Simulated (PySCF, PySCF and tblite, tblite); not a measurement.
# C6H16OSi: conformers and averaged spectra, part 2 of 3

PySCF and tblite. Atoms count from 0. Earlier steps stand in the parts before.

## Step 6: Shieldings, conformer 1: PBE0/6-31G*

The job: settings as JSON, then the geometry in Å.

```
{"job": {"xc": "PBE0", "basis": "6-31G*", "kind": "nmr", "pop": true}, "charge": 0, "multiplicity": 1}
C      3.439406    -0.238407    -0.037892
C      2.490151     0.795918     0.566298
O      1.147358     0.377708     0.620213
C      0.469917     0.371409    -0.624033
Si    -1.345526    -0.109827    -0.222369
C     -2.054950     1.179479     0.988711
C     -2.358985    -0.127652    -1.842973
C     -1.335015    -1.842931     0.571523
H      4.465831     0.101182     0.071617
H      3.323089    -1.189391     0.476329
H      3.235075    -0.385979    -1.095735
H      2.769002     0.984382     1.607641
H      2.565902     1.741844     0.006455
H      0.933774    -0.341959    -1.315818
H      0.543496     1.363432    -1.091634
H     -1.422788     1.262523     1.867167
H     -2.117823     2.164098     0.534148
H     -3.052220     0.906238     1.320344
H     -1.959447    -0.838853    -2.559737
H     -3.389831    -0.405782    -1.648783
H     -2.369531     0.847261    -2.321123
H     -0.682653    -1.858045     1.439022
H     -2.328432    -2.138035     0.896119
H     -0.977535    -2.598850    -0.122039
```

Log:

```text
coarse grid: 19152 points
cycle   1  E = -602.4347553889  dE =  4.390e-01  |g| = 7.299e-01  |ddm| = 4.019e+00
cycle   2  E = -602.3771379530  dE =  5.762e-02  |g| = 9.094e-01  |ddm| = 1.648e+00
cycle   3  E = -602.5578970808  dE = -1.808e-01  |g| = 1.275e-01  |ddm| = 1.016e+00
cycle   4  E = -602.5609687889  dE = -3.072e-03  |g| = 2.806e-02  |ddm| = 1.180e-01
cycle   5  E = -602.5611460525  dE = -1.773e-04  |g| = 3.872e-03  |ddm| = 2.804e-02
cycle   6  E = -602.5611492686  dE = -3.216e-06  |g| = 1.162e-03  |ddm| = 4.534e-03
final grid: 176336 points
cycle   7  E = -602.4817678862  dE = -2.990e-05  |g| = 1.251e-02  |ddm| = 2.589e-02
cycle   8  E = -602.4817498053  dE =  1.808e-05  |g| = 1.593e-02  |ddm| = 2.223e-02
cycle   9  E = -602.4818044027  dE = -5.460e-05  |g| = 1.796e-03  |ddm| = 1.265e-02
cycle  10  E = -602.4818050858  dE = -6.832e-07  |g| = 1.116e-04  |ddm| = 1.808e-03
cycle  11  E = -602.4818050882  dE = -2.345e-09  |g| = 4.325e-05  |ddm| = 1.372e-04
cycle  12  E = -602.4818050886  dE = -4.088e-10  |g| = 1.709e-05  |ddm| = 5.467e-05
converged SCF energy = -602.4818050886

GIAO shielding tensors (ppm)
atom      isotropic    diamagn.    paramagn.     s11        s22        s33       span
  0 C      182.494     249.517     -67.023    164.467    187.594    195.422     30.955
  1 C      128.145     239.082    -110.938     96.549    109.732    178.154     81.606
  2 O      316.546     394.504     -77.958    289.223    319.875    340.542     51.319
  3 C      137.450     250.119    -112.669    102.099    125.079    185.172     83.073
  4 Si     412.648     882.288    -469.640    398.528    412.952    426.464     27.936
  5 C      198.797     251.878     -53.081    193.908    198.613    203.870      9.961
  6 C      198.485     250.746     -52.261    195.004    197.757    202.696      7.692
  7 C      198.577     252.331     -53.754    193.744    198.612    203.375      9.631
  8 H       31.735      29.196       2.539     27.893     28.933     38.379     10.485
  9 H       31.444      30.341       1.104     27.575     30.063     36.695      9.120
 10 H       30.740      30.754      -0.014     26.220     31.230     34.769      8.549
 11 H       28.213      30.215      -2.002     22.650     28.199     33.790     11.140
 12 H       28.917      30.098      -1.180     23.686     29.641     33.425      9.739
 13 H       28.835      33.924      -5.089     23.937     30.112     32.456      8.520
 14 H       29.655      33.023      -3.368     26.014     29.371     33.579      7.565
 15 H       31.908      31.853       0.055     26.934     30.709     38.082     11.148
 16 H       32.459      31.169       1.290     28.364     29.621     39.392     11.027
 17 H       32.522      30.304       2.218     28.048     29.992     39.525     11.478
 18 H       32.539      30.756       1.783     27.973     30.330     39.313     11.340
 19 H       32.424      29.511       2.913     28.076     29.930     39.266     11.191
 20 H       32.537      30.516       2.020     28.030     30.201     39.380     11.350
 21 H       31.929      32.254      -0.325     27.090     30.637     38.061     10.972
 22 H       32.518      30.581       1.937     28.000     29.984     39.571     11.571
 23 H       32.460      31.761       0.699     28.519     29.652     39.209     10.690
```

Run time: 23 s. Hardware: 1 thread of Arm Neoverse V2, shared host; peak memory 0.69 GiB.

This run: HOMO -6.95 eV, LUMO 2.40 eV; dipole 0.96 D.

## Step 7: Shieldings, conformer 2: PBE0/6-31G*

The job: settings as JSON, then the geometry in Å.

```
{"job": {"xc": "PBE0", "basis": "6-31G*", "kind": "nmr", "pop": false}, "charge": 0, "multiplicity": 1}
C      3.460365     1.054698    -0.528368
C      2.629583    -0.178487    -0.211939
O      1.266714     0.169938    -0.234803
C      0.402908    -0.912030     0.047957
Si    -1.380358    -0.206023    -0.039397
C     -1.535381     1.178559     1.261466
C     -1.661242     0.482534    -1.794462
C     -2.620167    -1.612175     0.331977
H      4.517905     0.805392    -0.515230
H      3.193991     1.436661    -1.510107
H      3.265142     1.829547     0.207953
H      2.824920    -0.972492    -0.952608
H      2.897311    -0.576250     0.781708
H      0.636958    -1.329168     1.038104
H      0.565730    -1.721213    -0.678629
H     -0.776893     1.938032     1.099423
H     -2.506593     1.662121     1.214946
H     -1.406660     0.795122     2.269732
H     -0.906229     1.223928    -2.036552
H     -1.604756    -0.301295    -2.544501
H     -2.634353     0.955704    -1.885891
H     -3.641223    -1.246948     0.290736
H     -2.534684    -2.422402    -0.385955
H     -2.464721    -2.033988     1.320477
```

Log:

```text
coarse grid: 19152 points
cycle   1  E = -602.4341208174  dE =  4.445e-01  |g| = 7.337e-01  |ddm| = 4.020e+00
cycle   2  E = -602.3685780573  dE =  6.554e-02  |g| = 9.324e-01  |ddm| = 1.694e+00
cycle   3  E = -602.5583295293  dE = -1.898e-01  |g| = 1.297e-01  |ddm| = 1.054e+00
cycle   4  E = -602.5615395532  dE = -3.210e-03  |g| = 2.710e-02  |ddm| = 1.186e-01
cycle   5  E = -602.5617059564  dE = -1.664e-04  |g| = 3.647e-03  |ddm| = 2.674e-02
cycle   6  E = -602.5617087110  dE = -2.755e-06  |g| = 1.589e-03  |ddm| = 4.795e-03
final grid: 176336 points
cycle   7  E = -602.4837730286  dE = -3.149e-05  |g| = 1.215e-02  |ddm| = 2.520e-02
cycle   8  E = -602.4837580812  dE =  1.495e-05  |g| = 1.516e-02  |ddm| = 2.160e-02
cycle   9  E = -602.4838081813  dE = -5.010e-05  |g| = 1.684e-03  |ddm| = 1.190e-02
cycle  10  E = -602.4838087823  dE = -6.010e-07  |g| = 1.133e-04  |ddm| = 1.717e-03
cycle  11  E = -602.4838087842  dE = -1.942e-09  |g| = 5.764e-05  |ddm| = 1.332e-04
cycle  12  E = -602.4838087851  dE = -8.085e-10  |g| = 1.400e-05  |ddm| = 6.415e-05
converged SCF energy = -602.4838087851

GIAO shielding tensors (ppm)
atom      isotropic    diamagn.    paramagn.     s11        s22        s33       span
  0 C      179.047     248.749     -69.702    164.083    178.373    194.684     30.601
  1 C      125.658     241.377    -115.719     93.024    106.857    177.094     84.069
  2 O      311.661     393.831     -82.169    292.095    306.561    336.328     44.233
  3 C      133.098     249.086    -115.987    101.912    111.855    185.528     83.616
  4 Si     413.027     882.319    -469.292    399.363    412.610    427.109     27.746
  5 C      198.599     252.409     -53.810    194.161    198.287    203.347      9.186
  6 C      198.605     252.151     -53.546    194.175    198.288    203.353      9.178
  7 C      198.570     250.565     -51.996    195.181    197.758    202.772      7.591
  8 H       31.533      28.903       2.630     27.598     28.798     38.203     10.605
  9 H       31.025      30.247       0.777     27.154     29.998     35.922      8.767
 10 H       31.025      30.329       0.696     27.155     29.998     35.922      8.767
 11 H       28.806      30.612      -1.806     24.788     28.491     33.138      8.350
 12 H       28.805      30.657      -1.853     24.786     28.490     33.138      8.352
 13 H       29.209      32.841      -3.632     25.476     29.050     33.101      7.625
 14 H       29.209      32.710      -3.501     25.475     29.052     33.101      7.626
 15 H       31.926      32.481      -0.555     26.929     30.706     38.145     11.216
 16 H       32.504      30.678       1.826     28.071     29.949     39.492     11.421
 17 H       32.435      31.687       0.748     28.461     29.533     39.312     10.851
 18 H       31.927      32.293      -0.366     26.929     30.706     38.146     11.217
 19 H       32.436      31.337       1.099     28.462     29.533     39.313     10.851
 20 H       32.505      30.492       2.013     28.072     29.949     39.494     11.422
 21 H       32.429      29.427       3.002     28.079     29.950     39.258     11.179
 22 H       32.532      30.346       2.185     27.962     30.254     39.379     11.417
 23 H       32.531      30.513       2.018     27.962     30.251     39.380     11.417
```

Run time: 21 s. Hardware: 1 thread of Arm Neoverse V2, shared host; peak memory 0.77 GiB.

Key values: HOMO -6.99 eV, LUMO 2.39 eV; dipole 0.85 D.

## Step 8: Shieldings, conformer 3: PBE0/6-31G*

The job: settings as JSON, then the geometry in Å.

```
{"job": {"xc": "PBE0", "basis": "6-31G*", "kind": "nmr", "pop": false}, "charge": 0, "multiplicity": 1}
C      3.353124     0.885621    -0.339150
C      2.118459     0.221849     0.250683
O      1.527926    -0.584371    -0.735469
C      0.399068    -1.315135    -0.283475
Si    -1.194068    -0.257229     0.006384
C     -1.227563     1.184070    -1.240305
C     -2.689528    -1.408691    -0.276235
C     -1.289071     0.396862     1.802196
H      3.830441     1.516371     0.405852
H      4.056574     0.127411    -0.671812
H      3.071219     1.491616    -1.195696
H      2.395864    -0.395048     1.122195
H      1.406779     0.986600     0.597849
H      0.671291    -1.885215     0.617155
H      0.214638    -2.042068    -1.077041
H     -1.197406     0.814706    -2.261210
H     -2.128598     1.780904    -1.130579
H     -0.375648     1.845066    -1.111694
H     -2.666042    -2.265219     0.390775
H     -3.621896    -0.882518    -0.098416
H     -2.717074    -1.787291    -1.293333
H     -0.546760     1.162861     2.006795
H     -2.264907     0.831215     1.999560
H     -1.138558    -0.402604     2.522527
```

Log:

```text
coarse grid: 19152 points
cycle   1  E = -602.4292796093  dE =  4.452e-01  |g| = 7.372e-01  |ddm| = 4.018e+00
cycle   2  E = -602.3657106008  dE =  6.357e-02  |g| = 9.314e-01  |ddm| = 1.639e+00
cycle   3  E = -602.5538604347  dE = -1.881e-01  |g| = 1.298e-01  |ddm| = 1.010e+00
cycle   4  E = -602.5570843436  dE = -3.224e-03  |g| = 2.762e-02  |ddm| = 1.190e-01
cycle   5  E = -602.5572576633  dE = -1.733e-04  |g| = 3.998e-03  |ddm| = 2.745e-02
cycle   6  E = -602.5572609780  dE = -3.315e-06  |g| = 1.807e-03  |ddm| = 5.473e-03
final grid: 176336 points
cycle   7  E = -602.4789850077  dE = -3.676e-05  |g| = 1.280e-02  |ddm| = 3.545e-02
cycle   8  E = -602.4789659437  dE =  1.906e-05  |g| = 1.630e-02  |ddm| = 2.293e-02
cycle   9  E = -602.4790234434  dE = -5.750e-05  |g| = 1.821e-03  |ddm| = 1.311e-02
cycle  10  E = -602.4790241477  dE = -7.043e-07  |g| = 1.191e-04  |ddm| = 1.802e-03
cycle  11  E = -602.4790241498  dE = -2.130e-09  |g| = 6.794e-05  |ddm| = 1.821e-04
cycle  12  E = -602.4790241510  dE = -1.144e-09  |g| = 1.623e-05  |ddm| = 7.717e-05
cycle  13  E = -602.4790241511  dE = -6.548e-11  |g| = 2.201e-06  |ddm| = 1.719e-05
converged SCF energy = -602.4790241511

GIAO shielding tensors (ppm)
atom      isotropic    diamagn.    paramagn.     s11        s22        s33       span
  0 C      179.099     248.517     -69.417    164.433    177.684    195.181     30.749
  1 C      129.674     245.392    -115.718    100.623    114.341    174.058     73.436
  2 O      315.238     389.775     -74.537    280.407    325.343    339.965     59.558
  3 C      133.518     247.010    -113.492    100.236    115.571    184.748     84.512
  4 Si     411.771     881.485    -469.714    402.208    408.483    424.623     22.415
  5 C      199.094     252.012     -52.918    196.767    198.817    201.698      4.931
  6 C      197.644     250.685     -53.041    192.384    197.957    202.590     10.207
  7 C      193.660     252.050     -58.390    187.817    193.183    199.980     12.162
  8 H       31.547      29.413       2.134     27.629     29.079     37.932     10.304
  9 H       31.071      29.665       1.407     27.139     29.185     36.889      9.750
 10 H       31.071      30.321       0.750     26.769     30.495     35.948      9.178
 11 H       28.985      31.798      -2.813     25.293     29.013     32.650      7.357
 12 H       28.575      33.268      -4.693     23.392     30.591     31.743      8.351
 13 H       29.094      31.759      -2.665     24.404     30.023     32.853      8.449
 14 H       28.657      31.487      -2.830     23.464     29.196     33.311      9.847
 15 H       32.184      31.411       0.773     28.304     29.189     39.058     10.754
 16 H       32.412      30.798       1.613     28.102     29.742     39.391     11.289
 17 H       32.049      32.486      -0.437     26.888     30.924     38.333     11.445
 18 H       32.570      30.289       2.280     28.166     30.303     39.240     11.073
 19 H       32.515      29.799       2.717     28.070     30.128     39.347     11.278
 20 H       32.529      30.385       2.144     27.930     30.178     39.480     11.550
 21 H       32.288      32.225       0.062     27.867     30.737     38.260     10.394
 22 H       32.272      30.772       1.500     27.796     29.873     39.148     11.352
 23 H       32.231      31.476       0.755     28.597     29.586     38.508      9.911
```

It took 23 s on 1 thread of Arm Neoverse V2, shared host; peak memory 0.78 GiB.

This run: HOMO -6.40 eV, LUMO 2.03 eV; dipole 1.13 D.

## Step 9: Shieldings, conformer 4: PBE0/6-31G*

The job: settings as JSON, then the geometry in Å.

```
{"job": {"xc": "PBE0", "basis": "6-31G*", "kind": "nmr", "pop": false}, "charge": 0, "multiplicity": 1}
C      3.424983     0.418403    -0.518082
C      2.002680     0.807675    -0.924212
O      1.151665    -0.298101    -1.088594
C      0.616633    -0.842113     0.121858
Si    -1.220546    -0.291896     0.309227
C     -2.176156    -0.934990    -1.207896
C     -1.927766    -1.028704     1.923107
C     -1.328797     1.613830     0.376266
H      4.046553     1.307667    -0.455457
H      3.429257    -0.078817     0.449446
H      3.846498    -0.259863    -1.255546
H      1.585196     1.510629    -0.190153
H      2.025238     1.300155    -1.901441
H      1.232308    -0.553226     0.977100
H      0.694049    -1.928625     0.029802
H     -1.670698    -0.649842    -2.125558
H     -2.251422    -2.018529    -1.199326
H     -3.185398    -0.535075    -1.244057
H     -1.861874    -2.112372     1.928562
H     -1.400748    -0.665122     2.800200
H     -2.974079    -0.765717     2.040171
H     -2.361236     1.939795     0.465039
H     -0.785368     2.023636     1.223475
H     -0.922706     2.060965    -0.526374
```

Log:

```text
coarse grid: 19152 points
cycle   1  E = -602.4294677035  dE =  4.299e-01  |g| = 7.334e-01  |ddm| = 4.021e+00
cycle   2  E = -602.3715297569  dE =  5.794e-02  |g| = 9.137e-01  |ddm| = 1.629e+00
cycle   3  E = -602.5529161248  dE = -1.814e-01  |g| = 1.307e-01  |ddm| = 1.005e+00
cycle   4  E = -602.5561700690  dE = -3.254e-03  |g| = 2.835e-02  |ddm| = 1.211e-01
cycle   5  E = -602.5563522899  dE = -1.822e-04  |g| = 4.038e-03  |ddm| = 2.864e-02
cycle   6  E = -602.5563557617  dE = -3.472e-06  |g| = 1.384e-03  |ddm| = 4.974e-03
final grid: 176336 points
cycle   7  E = -602.4779281062  dE = -3.005e-05  |g| = 1.244e-02  |ddm| = 2.570e-02
cycle   8  E = -602.4779091885  dE =  1.892e-05  |g| = 1.600e-02  |ddm| = 2.232e-02
cycle   9  E = -602.4779642963  dE = -5.511e-05  |g| = 1.852e-03  |ddm| = 1.279e-02
cycle  10  E = -602.4779650202  dE = -7.239e-07  |g| = 1.139e-04  |ddm| = 1.825e-03
cycle  11  E = -602.4779650226  dE = -2.417e-09  |g| = 4.704e-05  |ddm| = 1.451e-04
cycle  12  E = -602.4779650231  dE = -4.875e-10  |g| = 1.847e-05  |ddm| = 5.797e-05
converged SCF energy = -602.4779650231

GIAO shielding tensors (ppm)
atom      isotropic    diamagn.    paramagn.     s11        s22        s33       span
  0 C      181.381     249.070     -67.690    162.393    186.238    195.510     33.118
  1 C      131.347     242.724    -111.377    103.444    112.967    177.630     74.186
  2 O      335.623     391.094     -55.471    289.753    329.197    387.919     98.166
  3 C      137.317     249.121    -111.805    108.037    114.568    189.345     81.308
  4 Si     415.692     881.920    -466.227    398.354    415.743    432.979     34.625
  5 C      199.051     251.687     -52.637    194.007    198.770    204.375     10.368
  6 C      198.512     250.925     -52.413    195.104    197.817    202.614      7.511
  7 C      197.908     252.404     -54.495    193.225    198.004    202.496      9.271
  8 H       31.862      29.286       2.576     27.883     29.217     38.486     10.603
  9 H       30.943      30.496       0.448     26.326     31.661     34.844      8.519
 10 H       31.358      29.745       1.613     27.569     29.233     37.270      9.701
 11 H       28.836      32.170      -3.334     22.332     31.674     32.501     10.169
 12 H       28.407      31.133      -2.726     23.039     28.641     33.540     10.501
 13 H       29.304      33.368      -4.065     23.861     31.042     33.009      9.148
 14 H       28.899      32.199      -3.301     24.259     29.159     33.277      9.018
 15 H       31.863      31.602       0.261     26.829     30.773     37.986     11.157
 16 H       32.453      30.799       1.654     28.166     29.567     39.627     11.462
 17 H       32.499      30.289       2.210     27.988     30.066     39.444     11.455
 18 H       32.579      30.438       2.141     28.097     30.191     39.450     11.353
 19 H       32.584      30.940       1.644     28.020     30.487     39.244     11.224
 20 H       32.447      29.674       2.773     28.054     29.977     39.309     11.255
 21 H       32.418      30.837       1.581     27.881     29.880     39.492     11.611
 22 H       32.402      32.063       0.339     28.598     29.759     38.848     10.249
 23 H       32.036      32.455      -0.419     27.845     30.459     37.804      9.959
```

It took 22 s on 1 thread of Arm Neoverse V2, shared host; peak memory 0.78 GiB.

This run: HOMO -6.29 eV, LUMO 2.28 eV; dipole 1.17 D.

(Part 2 of 3 ends here.)
